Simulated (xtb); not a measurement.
# CH3F3Ti (TiMeF3) at GFN2-xTB

What is the vertical singlet–triplet gap of CH3F3Ti (TiMeF3) at GFN2-xTB? 

The calculation is run with xtb 6.7.1.

2 further runs of the same task are left out: 2 set aside as unsound or not needed.

**1. The structure to begin with**

CH3F3Ti has 8 atoms, charge 0, and is taken as a singlet. As SMILES, `[CH3][Ti]([F])([F])[F]`. Geometry: a GFN2-xTB relaxation, a rough one for these elements and not checked as a minimum.

Bond lengths: Ti1–C2 2.054 Å, Ti1–F6 1.704 Å, Ti1–F7 1.704 Å, Ti1–F8 1.704 Å, C2–H3 1.099 Å, C2–H4 1.099 Å, C2–H5 1.099 Å. Some angles: C2–Ti1–F6 100.9°, C2–Ti1–F7 101.0°, C2–Ti1–F8 101.0°, F6–Ti1–F7 116.4°, F6–Ti1–F8 116.5°, F7–Ti1–F8 116.5°, Ti1–C2–H3 110.0°, Ti1–C2–H4 110.1°, Ti1–C2–H5 110.0°, H3–C2–H4 108.9°.

**2. Energy and forces at GFN2-xTB**

Contents of xtb.inp:

```
$chrg 0
$spin 0
$end
```

Contents of coord:

```
$coord
     -0.004497548177      0.005158952320     -1.977598389421  ti
      0.003987322123     -0.005196746843      1.903521125336  c
     -1.942260510890      0.092332018449      2.619254895038  h
      1.065616561676      1.629832090706      2.617497449742  h
      0.893197950066     -1.743820370543      2.608105510902  h
      3.155785936341     -0.028515967221     -2.595312065039  f
     -1.554243045721      2.762552827068     -2.580439920438  f
     -1.617548870896     -2.712361701198     -2.595028606120  f
$end
```

Started as:

```bash
$ xtb coord --gfn 2 --grad -I xtb.inp > out.txt
```

Output:

```text
* xtb version 6.7.1
[...]
          :  # basis functions                  29          :
[...]
          :  # electrons                        32          :
[...]
          :  Hamiltonian                  GFN2-xTB          :
[...]
          :  net charge                          0          :
          :  unpaired electrons                  0          :
[...]
   *** convergence criteria satisfied after 11 iterations ***
[...]
         ::                     SUMMARY                     ::
         :::::::::::::::::::::::::::::::::::::::::::::::::::::
         :: total energy             -19.749531064695 Eh    ::
         :: gradient norm              0.000138656015 Eh/a0 ::
         :: HOMO-LUMO gap              3.190758874408 eV    ::
         ::.................................................::
         :: SCC energy               -19.843858079443 Eh    ::
         :: -> isotropic ES            0.073547422303 Eh    ::
         :: -> anisotropic ES         -0.002568320895 Eh    ::
         :: -> anisotropic XC          0.000068927912 Eh    ::
         :: -> dispersion             -0.003066748334 Eh    ::
         :: repulsion energy           0.094327014748 Eh    ::
         :: add. restraining           0.000000000000 Eh    ::
         :: total charge              -0.000000000000 e     ::
         :::::::::::::::::::::::::::::::::::::::::::::::::::::
[...]
        16        2.0000           -0.4194756             -11.4145 (HOMO)
        17                         -0.3022174              -8.2238 (LUMO)
[...]
     #   Z          covCN         q      C6AA      α(0)
     1  22          2.827     1.179   101.267    24.574
     2   6          3.601    -0.282    27.001     7.515
     3   1          0.924     0.102     1.768     2.079
     4   1          0.924     0.102     1.768     2.079
     5   1          0.924     0.102     1.768     2.079
     6   9          0.664    -0.401    13.556     4.346
     7   9          0.664    -0.401    13.556     4.346
     8   9          0.664    -0.401    13.557     4.346
[...]
     #   Z sym  total        # sym  WBO       # sym  WBO       # sym  WBO
 ---------------------------------------------------------------------------
     1  22      4.197 --     2      1.098     7      0.958     6      0.958
                             8      0.958
     2   6      3.920 --     1      1.098     4      0.908     5      0.908
                             3      0.908
     3   1      0.990 --     2      0.908
     4   1      0.990 --     2      0.908
     5   1      0.990 --     2      0.908
     6   9      1.052 --     1      0.958
     7   9      1.052 --     1      0.958
     8   9      1.052 --     1      0.958
 ---------------------------------------------------------------------------
[...]
molecular dipole:
                 x           y           z       tot (Debye)
 q only:        0.002      -0.003       1.048
   full:        0.000      -0.002       0.409       1.040
molecular quadrupole (traceless):
[...]
          | TOTAL ENERGY              -19.749531064695 Eh   |
          | GRADIENT NORM               0.000138656015 Eh/α |
          | HOMO-LUMO GAP               3.190758874408 eV   |
           -------------------------------------------------
[...]
```

Standard error:

```text
normal termination of xtb
```

Run time: 0.034 s. Hardware: 1 thread of Arm Neoverse N1, shared host.

**3. The triplet**

Contents of xtb.inp:

```
$chrg 0
$spin 2
$end
```

Contents of coord:

```
$coord angs
    -0.0023800     0.0027300    -1.0465000  Ti
     0.0021100    -0.0027500     1.0073000  C
    -1.0278000     0.0488600     1.3860500  H
     0.5639000     0.8624700     1.3851200  H
     0.4726600    -0.9227900     1.3801500  H
     1.6699700    -0.0150900    -1.3733800  F
    -0.8224700     1.4618800    -1.3655100  F
    -0.8559700    -1.4353200    -1.3732300  F
$end
```

Started as:

```bash
$ xtb --json --grad -I xtb.inp -- coord | tee out.txt
```

Output, shortened:

```text
* xtb version 6.7.1
[...]
          :  # basis functions                  29          :
[...]
          :  # electrons                        32          :
[...]
          :  Hamiltonian                  GFN2-xTB          :
[...]
          :  net charge                          0          :
          :  unpaired electrons                  2          :
[...]
   *** convergence criteria satisfied after 11 iterations ***
[...]
         ::                     SUMMARY                     ::
         :::::::::::::::::::::::::::::::::::::::::::::::::::::
         :: total energy             -19.599085770750 Eh    ::
         :: gradient norm              0.070283717622 Eh/a0 ::
         :: HOMO-LUMO gap              0.000257353649 eV    ::
         ::.................................................::
         :: SCC energy               -19.693412785501 Eh    ::
         :: -> isotropic ES            0.076232504256 Eh    ::
         :: -> anisotropic ES         -0.004919675791 Eh    ::
         :: -> anisotropic XC          0.002071626561 Eh    ::
         :: -> dispersion             -0.002875725816 Eh    ::
         :: repulsion energy           0.094327014751 Eh    ::
         :: add. restraining           0.000000000000 Eh    ::
         :: total charge               0.000000000146 e     ::
         :::::::::::::::::::::::::::::::::::::::::::::::::::::
[...]
        17        0.5012           -0.2694511              -7.3321 (HOMO)
        18        0.4988           -0.2694417              -7.3319 (LUMO)
[...]
molecular dipole:
                 x           y           z       tot (Debye)
 q only:        0.004      -0.006       2.159
   full:        0.003      -0.005       1.779       4.522
molecular quadrupole (traceless):
[...]
          | TOTAL ENERGY              -19.599085770750 Eh   |
          | GRADIENT NORM               0.070283717622 Eh/α |
          | HOMO-LUMO GAP               0.000257353649 eV   |
           -------------------------------------------------
[...]
```

Standard error:

```text
normal termination of xtb
```

It took 0.037 s on 1 thread of Arm Neoverse N1, shared host.

**4. Outcome**

At GFN2-xTB:

```
                                        quantity         value
                           singlet: total energy  -19.74953 Eh
                          singlet: dipole moment        1.04 D
                            singlet: HOMO energy     -11.41 eV
                            singlet: LUMO energy      -8.22 eV
                          singlet: HOMO–LUMO gap       3.19 eV
                      singlet: dispersion energy  -8.05 kJ/mol
               singlet: largest force on an atom    0.006 eV/Å
         singlet: mean polarisability (D4 model)    51.4 bohr³
                           triplet: total energy  -19.59909 Eh
                          triplet: dipole moment        4.52 D
            triplet: HOMO energy (partly filled)      -7.33 eV
                            triplet: LUMO energy      -7.33 eV
                      triplet: dispersion energy  -7.55 kJ/mol
               triplet: largest force on an atom    2.476 eV/Å
         triplet: mean polarisability (D4 model)    50.6 bohr³
vertical energy of the triplet above the singlet      4.094 eV
```

The method runs without spin polarisation, so open shells lack the exchange term that lowers high spin: such gaps come out too high and can have the wrong sign. At this shape the triplet lies 4.09 eV (94 kcal/mol) above the singlet. Mulliken charges (singlet) run from -0.40 on F8 to +1.18 on Ti1.
